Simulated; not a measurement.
# ZrOs2: one candidate structure, part 2 of 3

Aim: relax ZrOs2 from this start, tetragonal zirconia type (P4_2/nmc, No. 137), and see where it ends.

DFT PBE, scalar-relativistic, plane waves, PAW. The steps go on from the part before.

## Step 4: A loose first relaxation

File input.yaml:

```yaml
crystal:
  lattice:
    - [-1.8005958439, 1.8005958439, 4.5160176714]
    - [1.8005958439, -1.8005958439, 4.5160176714]
    - [1.8005958439, 1.8005958439, -4.5160176714]
  atoms:
    - { symbol: Zr, position: [0.0, 0.0, 0.0] }
    - { symbol: Os, position: [0.75, 0.25, 0.5] }
    - { symbol: Os, position: [0.25, 0.75, 0.5] }
basis:
  ecutwfc: 420
kpoints:
  mp_grid: { grid: [6, 6, 6] }
hamiltonian:
  xc: pbe
scf:
  occupations: { method: gaussian, width: 0.1 }
  lower_state_search: "off"
output:
  forces: true
  stress: true
  eigenvalues: true
relax:
  adjacent_minimum: "off"
  f_tol: 0.04
  max_steps: 70
  cell: { stress_tol: 0.4 }
```

Launch:

```sh
dft run input.yaml --threads 1 --pin off --max-ram 2560MiB --backend cpu --events-out ev --progress --plain --runs-dir out
```

Log:

```text
Warning: RAYON_NUM_THREADS=1 ignored (pool sized by the plan → 1); use --threads N
basis.fft_grid_basis auto: the FFT boxes are laid along the combinations [[1, 0, 1], [0, 1, 1], [0, 0, 1]] of the cell's own vectors, 3.601, 3.601 and 5.184 Å long. The dense box has 25×25×36 points. Along the cell's own vectors, as sized, it would have 36×36×36, 2.07 times as many. Of the 16 symmetry operations that the crystal satisfies within crystal.symmetry.tolerance (time reversal apart; of a slab, those that keep its plane) the dense box along the cell's own vectors carries 16, and the one as laid loses 12 of those. basis.fft_grid_basis: typed keeps the cell's own vectors: state it where this run's energies or levels are differenced outside the engine with another run's, or held beside a run that keeps those vectors.
Engine: dft, aarch64-unknown-linux-gnu
Pseudopotentials: kind: paw
Pseudopotential: Zr, paw, valence charge 12, recommended cutoff 420 eV (normal), Zr.paw
Pseudopotential: Os, paw, valence charge 16, recommended cutoff 420 eV (normal), Os.paw
Functional definition: PBE
  parameter kappa = 0.804
  parameter beta = 0.06672455060314922
  exchange = pbe_x(kappa = kappa, mu = beta*pi^2/3)
  correlation = pbe_c(beta = beta)
Crystal: 3 atoms, lattice volume = 58.566 Å³
Basis set: ecut = 420 eV, 1131 PW (Γ), FFT grids on a1+a3, a2+a3, a3, exchange–correlation on 50×50×72 points (8 copies of the dense FFT grid, shifted against one another)
Bands: 27, of which v1, the nominal top of the filled ones, is band 22 counted from 1 (21 counted from 0)
Symmetry: 16 space group operations
Space group: I4/mmm (ITA 139), of the structure as read, at distance tolerance 3.9e-5 Å
k-points: 30 of 216
Non-local potential: Zr, projectors of the file, l = 0: 3, l = 1: 2, l = 2: 2, l = 3: 2
Non-local potential: Os, projectors of the file, l = 0: 3, l = 1: 2, l = 2: 2, l = 3: 1
PAW form: soft (Blöchl's): semilocal exchange-correlation on the pseudo side does not see the compensation charge
PAW one-centre angular grid: Zr, 590 points (default); XC on 64 Gauss nodes
PAW one-centre angular grid: Os, 590 points (default); XC on 64 Gauss nodes
Initial density: superposition of atomic densities (neutral atoms: chi_scale 0, normalization atom), corrected by the library's trained network
Initial wavefunctions: pseudopotential atomic-orbital guess
Functional: x = pbe(κ = 0.804, μ = 0.2195149727645171), c = pbe(β = 0.06672455060314922)
SCF iter   1: F=—  HF=-26951.642161 eV  |F-HF|=—  |Δ(HF+E_count)|=         —  Δρ=1.12e-2  dr2=1.31e-1  ethr=1.77e-3  ⟨swp⟩=4.8  Hψ=2931  notcnv=0
preconditioner: auto → Kerker (q_TF=auto, 2.601 Å⁻¹)  [metal: Δε(μ)=0.007 eV  Ē_g=4.646 eV  σ=0.100 eV  W_gap=0.04  n_scr=14 (ndim 8)  ℏωp=21.7 eV  f_vac=0.005  D(μ)=5.47/eV (n_scr^D=76)]
SCF iter   2: F=—  HF=-26951.633429 eV  |F-HF|=—  |Δ(HF+E_count)|=   8.73e-3  Δρ=5.58e-3  dr2=3.18e-2  ethr=2.99e-4  ⟨swp⟩=1.0  Hψ=1050  notcnv=0
SCF iter   3: F=—  HF=-26951.631199 eV  |F-HF|=—  |Δ(HF+E_count)|=   2.23e-3  Δρ=9.85e-4  dr2=7.98e-4  ethr=7.22e-5  ⟨swp⟩=1.6  Hψ=832  notcnv=0
SCF iter   4: F=—  HF=-26951.631337 eV  |F-HF|=—  |Δ(HF+E_count)|=   1.38e-4  Δρ=2.84e-4  dr2=7.33e-5  ethr=1.81e-6  ⟨swp⟩=1.7  Hψ=855  notcnv=0
SCF iter   5: F=—  HF=-26951.631350 eV  |F-HF|=—  |Δ(HF+E_count)|=   1.26e-5  Δρ=7.94e-5  dr2=6.79e-6  ethr=1.67e-7  ⟨swp⟩=1.8  Hψ=917  notcnv=0
SCF iter   6: F=—  HF=-26951.631350 eV  |F-HF|=—  |Δ(HF+E_count)|=   4.10e-7  Δρ=2.08e-5  dr2=3.68e-7  ethr=1.54e-8  ⟨swp⟩=2.0  Hψ=983  notcnv=0
SCF iter   7: F=-26951.631350 eV  HF=-26951.631350 eV  |F-HF|=1.10e-9  |Δ(HF+E_count)|=   2.72e-8  Δρ=4.47e-6  dr2=1.25e-8  ethr=2.27e-10  ⟨swp⟩=6.0  Hψ=3242  notcnv=0
SCF 1 converged in 7 iterations: F = -26951.631350 eV  dr2 = 1.25e-8
relax step   1: F+E_penalty+E_count = -26951.63135028 eV  Δ(F+E_penalty+E_count) = +0.000e0 eV  max|allowed force component| = 1.735e-18 eV/Å  Δτ_max = 0.0000 Å  P = +1.120 GPa  Ω = 58.566 Å³  (7 SCF iters, dr2 threshold 1.00e-7 eV, accepted)
Crystal: 3 atoms, lattice volume = 59.489 Å³
Basis set: ecut = 420 eV, 1163 PW (Γ), FFT grids on a1+a3, a2+a3, a3, exchange–correlation on 50×50×72 points (8 copies of the dense FFT grid, shifted against one another)
Initial density: handed on by an earlier stage of this run
Initial wavefunctions: those handed on with the density
iter 1 solved again at ethr=3.09e-5 eV; its pass at ethr=3.10e-3 eV (dr2=1.36e-2 eV) is discarded
SCF iter   1: F=—  HF=-26951.629911 eV  |F-HF|=—  |Δ(HF+E_count)|=         —  Δρ=2.77e-3  dr2=1.39e-2  ethr=3.09e-5  ⟨swp⟩=1.0  Hψ=3783  notcnv=0
preconditioner: auto → Kerker (q_TF=auto, 2.595 Å⁻¹)  [metal: Δε(μ)=0.002 eV  Ē_g=4.592 eV  σ=0.100 eV  W_gap=0.01  n_scr=14 (ndim 8)  ℏωp=21.5 eV  f_vac=0.000  D(μ)=5.19/eV (n_scr^D=76)]
SCF iter   2: F=—  HF=-26951.628912 eV  |F-HF|=—  |Δ(HF+E_count)|=   9.99e-4  Δρ=1.29e-3  dr2=3.11e-3  ethr=3.09e-5  ⟨swp⟩=1.0  Hψ=810  notcnv=0
SCF iter   3: F=—  HF=-26951.628600 eV  |F-HF|=—  |Δ(HF+E_count)|=   3.12e-4  Δρ=1.91e-4  dr2=3.04e-5  ethr=7.06e-6  ⟨swp⟩=1.8  Hψ=857  notcnv=0
SCF iter   4: F=—  HF=-26951.628599 eV  |F-HF|=—  |Δ(HF+E_count)|=   3.09e-7  Δρ=4.82e-5  dr2=3.11e-6  ethr=6.91e-8  ⟨swp⟩=2.1  Hψ=1086  notcnv=0
iter 5 did not close the SCF: its close was put off for the readings that it lacked (scf_convergence_deferred on its scf_iter line)
SCF iter   5: F=-26951.628599 eV  HF=-26951.628599 eV  |F-HF|=5.73e-9  |Δ(HF+E_count)|=   2.74e-7  Δρ=1.42e-5  dr2=2.09e-7  ethr=7.07e-9  ⟨swp⟩=2.4  Hψ=1111  notcnv=0
SCF iter   6: F=-26951.628599 eV  HF=-26951.628599 eV  |F-HF|=3.97e-9  |Δ(HF+E_count)|=   2.05e-8  Δρ=4.19e-6  dr2=1.41e-8  ethr=4.75e-10  ⟨swp⟩=2.8  Hψ=2675  notcnv=0
SCF 2 converged in 6 iterations: F = -26951.628599 eV  dr2 = 1.41e-8
relax step   2: F+E_penalty+E_count = -26951.62859895 eV  Δ(F+E_penalty+E_count) = +2.751e-3 eV  max|allowed force component| = 4.930e-32 eV/Å  Δτ_max = 0.0000 Å  P = -1.967 GPa  Ω = 59.489 Å³  energy of the carried Pulay correction = -2.969e-4 eV  (6 SCF iters, dr2 threshold 3.00e-7 eV, rejected (line search))
Crystal: 3 atoms, lattice volume = 58.893 Å³
Basis set: ecut = 420 eV, 1147 PW (Γ), FFT grids on a1+a3, a2+a3, a3, exchange–correlation on 50×50×72 points (8 copies of the dense FFT grid, shifted against one another)
iter 1 solved again at ethr=9.05e-6 eV; its pass at ethr=3.10e-3 eV (dr2=3.98e-3 eV) is discarded
SCF iter   1: F=—  HF=-26951.632985 eV  |F-HF|=—  |Δ(HF+E_count)|=         —  Δρ=1.55e-3  dr2=4.10e-3  ethr=9.05e-6  ⟨swp⟩=2.2  Hψ=3788  notcnv=0
preconditioner: auto → Kerker (q_TF=auto, 2.599 Å⁻¹)  [metal: Δε(μ)=0.004 eV  Ē_g=4.627 eV  σ=0.100 eV  W_gap=0.02  n_scr=14 (ndim 8)  ℏωp=21.6 eV  f_vac=0.000  D(μ)=5.27/eV (n_scr^D=76)]
SCF iter   2: F=—  HF=-26951.632679 eV  |F-HF|=—  |Δ(HF+E_count)|=   3.06e-4  Δρ=7.15e-4  dr2=8.87e-4  ethr=9.05e-6  ⟨swp⟩=1.0  Hψ=810  notcnv=0
SCF iter   3: F=—  HF=-26951.632582 eV  |F-HF|=—  |Δ(HF+E_count)|=   9.70e-5  Δρ=1.22e-4  dr2=1.48e-5  ethr=2.02e-6  ⟨swp⟩=1.8  Hψ=857  notcnv=0
SCF iter   4: F=—  HF=-26951.632580 eV  |F-HF|=—  |Δ(HF+E_count)|=   2.32e-6  Δρ=3.41e-5  dr2=1.87e-6  ethr=3.37e-8  ⟨swp⟩=2.0  Hψ=1026  notcnv=0
SCF iter   5: F=—  HF=-26951.632573 eV  |F-HF|=—  |Δ(HF+E_count)|=   6.29e-6  Δρ=9.37e-6  dr2=6.86e-8  ethr=4.25e-9  ⟨swp⟩=2.0  Hψ=950  notcnv=0
SCF iter   6: F=—  HF=-26951.632573 eV  |F-HF|=—  |Δ(HF+E_count)|=   1.81e-8  Δρ=2.72e-6  dr2=6.12e-9  ethr=1.56e-10  ⟨swp⟩=2.1  Hψ=1046  notcnv=0
SCF iter   7: F=-26951.632573 eV  HF=-26951.632573 eV  |F-HF|=7.28e-11  |Δ(HF+E_count)|=   2.84e-9  Δρ=5.37e-7  dr2=2.62e-10  ethr=4.36e-12  ⟨swp⟩=4.2  Hψ=2592  notcnv=0
SCF 3 converged in 7 iterations: F = -26951.632573 eV  dr2 = 2.62e-10
relax step   3: F+E_penalty+E_count = -26951.63257345 eV  Δ(F+E_penalty+E_count) = -1.223e-3 eV  max|allowed force component| = 4.626e-18 eV/Å  Δτ_max = 0.0000 Å  P = -0.029 GPa  Ω = 58.893 Å³  energy of the carried Pulay correction = -1.093e-4 eV  (7 SCF iters, accepted)
Initial wavefunctions: pseudopotential atomic-orbital guess (no wavefunctions were taken with the density)
iter 1 solved again at ethr=1.45e-7 eV; its pass at ethr=3.10e-3 eV (dr2=6.39e-5 eV) is discarded
SCF iter   1: F=—  HF=-26951.632655 eV  |F-HF|=—  |Δ(HF+E_count)|=         —  Δρ=1.03e-4  dr2=1.45e-7  ethr=1.45e-7  ⟨swp⟩=3.3  Hψ=5019  notcnv=0
preconditioner: auto → Kerker (q_TF=auto, 2.599 Å⁻¹)  [metal: Δε(μ)=0.004 eV  Ē_g=4.632 eV  σ=0.100 eV  W_gap=0.03  n_scr=14 (ndim 8)  ℏωp=21.6 eV  f_vac=0.000  D(μ)=5.23/eV (n_scr^D=76)]
SCF iter   2: F=—  HF=-26951.632671 eV  |F-HF|=—  |Δ(HF+E_count)|=   1.65e-5  Δρ=5.23e-5  dr2=3.72e-8  ethr=3.29e-10  ⟨swp⟩=2.1  Hψ=1362  notcnv=0
iter 3 did not close the SCF: its close was put off for the readings that it lacked (scf_convergence_deferred on its scf_iter line)
SCF iter   3: F=-26951.632680 eV  HF=-26951.632680 eV  |F-HF|=3.06e-10  |Δ(HF+E_count)|=   8.73e-6  Δρ=5.75e-7  dr2=1.60e-10  ethr=8.45e-11  ⟨swp⟩=1.0  Hψ=810  notcnv=0
iter 4 did not close the SCF: its close was put off for the readings that it lacked (scf_convergence_deferred on its scf_iter line)
SCF iter   4: F=-26951.632680 eV  HF=-26951.632680 eV  |F-HF|=3.64e-12  |Δ(HF+E_count)|=  5.38e-10  Δρ=1.94e-7  dr2=1.35e-11  ethr=1.00e-12  ⟨swp⟩=2.1  Hψ=1416  notcnv=0
iter 5 did not close the SCF: its close was put off for the readings that it lacked (scf_convergence_deferred on its scf_iter line)
SCF iter   5: F=-26951.632680 eV  HF=-26951.632680 eV  |F-HF|=0.00e0  |Δ(HF+E_count)|=    0.00e0  Δρ=4.68e-8  dr2=1.33e-12  ethr=1.00e-12  ⟨swp⟩=1.0  Hψ=810  notcnv=0
iter 6 did not close the SCF: its close was put off for the readings that it lacked (scf_convergence_deferred on its scf_iter line)
SCF iter   6: F=-26951.632680 eV  HF=-26951.632680 eV  |F-HF|=1.46e-11  |Δ(HF+E_count)|=    0.00e0  Δρ=1.35e-8  dr2=9.57e-14  ethr=1.00e-12  ⟨swp⟩=1.0  Hψ=810  notcnv=0
SCF iter   7: F=-26951.632680 eV  HF=-26951.632680 eV  |F-HF|=0.00e0  |Δ(HF+E_count)|=  7.28e-12  Δρ=2.78e-9  dr2=6.33e-15  ethr=1.00e-12  ⟨swp⟩=1.0  Hψ=1740  notcnv=0
SCF 4 converged in 7 iterations: F = -26951.632680 eV  dr2 = 6.33e-15
relax step   4: F+E_penalty+E_count = -26951.63267995 eV  Δ(F+E_penalty+E_count) = -1.065e-4 eV  max|allowed force component| = 1.156e-18 eV/Å  Δτ_max = 0.0000 Å  P = -0.031 GPa  Ω = 58.893 Å³  stress off target by 1.73e-1 GPa  SCF on the basis re-selected at this cell (its energy is not comparable with the rows above)  (7 SCF iters)
basis re-selected at this cell: Δ(F+E_penalty+E_count) = -1.065e-4 eV, ΔP = -0.002 GPa vs the last step (what re-selecting the basis moved, of the pressure what is left beyond the Pulay correction that the steps carried, after the strain that the cell walked since its last selection, with what the two solves' SCF thresholds leave and, on support functions, any second-order correction that the steps lacked; it is no measure of the basis error at this ecutwfc). This SCF's stress stands 1.73e-1 GPa from its target on what of the cell is left free (relax.cell.stress_tol is 4.00e-1 GPa) and its largest allowed force component is 1.16e-18 eV/Å (relax.f_tol is 4.00e-2 eV/Å): within both
SCF converged after 7 iterations
Free energy (F): -26951.632680 eV
Harris-Foulkes:  -26951.632680 eV  (|F-HF|=0.00e0)
Internal energy: -26951.606547 eV  (E = F + TS)
E sigma→0 (E₀):  -26951.619613 eV
Entropy (-TS):   -0.026133 eV (-8.711 meV/atom)
Fermi energy:    17.200852 eV
--- Per-component energies (eV) ---
  E_band       = -453.111576
  E_kinetic    = 1455.029368
  E_local      = -3427.584947  (includes V_loc(G=0)·N_el)
  E_nonlocal   = 77.345156
  E_hartree    = 1348.903313
  E_xc         = -693.106988
  E_vxc        = -756.314317  (∫ρ·V_xc dr)
  E_paw        = -20977.599206  (= ΣΔE_a)
  E_vpaw       = -499.393345  (= ΣTr[D̂ρ^β])
  E_aug_tail   = -0.000116  (compensation charges beyond the density's cutoff)
  E_ewald      = -4734.593126
  E_smearing   = -0.026133  (= −TS)
  E_closure    = 0.000000  (closes the sum)
  Σ components = -26951.632680   (vs F -26951.632680, Δ=0.00e0)
--- Forces (eV/Å), atoms counted from 1 ---
  atom   1  Zr    -0.00000000     0.00000000     0.00000000
  atom   2  Os    -0.00000000     0.00000000     0.00000000
  atom   3  Os     0.00000000     0.00000000     0.00000000
  max |Σ_I F_I| component: 1.73e-18 eV/Å
--- Stress (GPa, compression-positive) ---
        0.040277       0.000000      -0.000000
        0.000000       0.040277       0.000000
        0.000000      -0.000000      -0.172820
  P = ⅓ Tr σ = -0.0308 GPa (-0.308 kbar)
--- Band table (eV; the first three rows and the last of 30) ---
  k-point 0: bands = ["-68.8664", "-68.7246", "-31.6660", "-28.7569", "-28.7569", "-28.2124", "-27.9930", "-27.8832", "-27.8832", "-9.6765", "-9.6765", "-9.6350", "8.8504", "11.1712", "11.6521", "12.4540", "14.0637", "14.0637", "16.5374", "16.8601", "16.9131", "16.9131", "18.1504", "18.9345", "19.4033", "19.4033", "19.7559"]
  k-point 1: bands = ["-68.8485", "-68.7422", "-31.6619", "-28.7886", "-28.5256", "-28.1839", "-28.1417", "-28.0198", "-27.8613", "-9.7171", "-9.7091", "-9.6324", "9.7528", "11.9746", "12.3476", "13.1329", "13.5052", "14.8025", "15.5335", "15.7864", "17.0093", "17.1763", "17.3348", "18.1339", "18.7699", "18.7979", "19.7825"]
  k-point 2: bands = ["-68.8127", "-68.7773", "-31.6540", "-28.8515", "-28.6371", "-28.1264", "-28.0731", "-28.0451", "-27.8173", "-9.7928", "-9.7737", "-9.6278", "11.3119", "12.4998", "13.1703", "13.7924", "13.8687", "14.1601", "14.9780", "15.2326", "16.7052", "17.0196", "17.2018", "18.2478", "18.3236", "18.9562", "20.2725"]
  k-point 29: bands = ["-68.8664", "-68.7246", "-31.6782", "-28.7573", "-28.7573", "-28.1922", "-27.9921", "-27.8831", "-27.8831", "-9.6819", "-9.6693", "-9.6693", "9.7127", "10.7360", "11.6933", "13.2271", "13.2271", "13.7980", "14.2671", "14.6864", "17.8950", "17.8950", "19.0351", "19.7348", "20.0748", "20.8048", "21.5001"]
--- Relaxed structure (3 steps of the walk, 2 accepted, 1 SCFs on fresh bases) ---
  F+E_penalty+E_count = -26951.63267995 eV   max|allowed force component| = 1.156e-18 eV/Å   (the final SCF, on the basis selected at the relaxed cell)
  cell:  # Å, volume = 58.8934 Å³
    - [-1.8052129042891942, 1.8052129042891942, 4.518035585151582]
    - [1.8052129042891942, -1.8052129042891942, 4.518035585151582]
    - [1.8052129042891942, 1.8052129042891942, -4.518035585151582]
  atoms:
    - { symbol: Zr, position: [5.812372561955704e-73, 6.963587332076178e-38, 6.963587332076178e-38] }
    - { symbol: Os, position: [0.75, 0.25, 0.5] }
    - { symbol: Os, position: [0.25, 0.75, 0.5] }
```

Wall time 12 s (1 thread of Arm Neoverse V1, shared host); peak memory 0.36 GiB.

Step by step:

```
step  energy from step 1 (eV/cell)  largest force component (eV/Å)  pressure (GPa)  volume (Å³)
   1                        0.0000                          0.0000            1.12        58.57
   2                        0.0028                          0.0000           -1.97        59.49
   3                       -0.0012                          0.0000           -0.03        58.89
   4                       -0.0013                          0.0000           -0.03        58.89
```

Step 1 is the start. Step 4 repeats the geometry before it on a plane-wave basis chosen anew for that cell, so its energy need not be comparable with the rows above. Step 2 was tried and not accepted.

Lengths and angles in the start's conventional setting:

|  | before | after | change |
| --- | --- | --- | --- |
| a (Å) | 3.601 | 3.610 | +0.3 % |
| b (Å) | 3.601 | 3.610 | +0.3 % |
| c (Å) | 9.032 | 9.036 | 0.0 % |
| volume (Å³/atom) | 19.52 | 19.63 | +0.6 % |
| shortest distance (Å) | 2.546 | 2.553 | +0.3 % |
| space group (0.01 Å) | I4/mmm | I4/mmm | same |

Forces and stress were held to the start's 16 operations: a distortion of lower symmetry was not tested.

(Continued in part 3 of 3.)
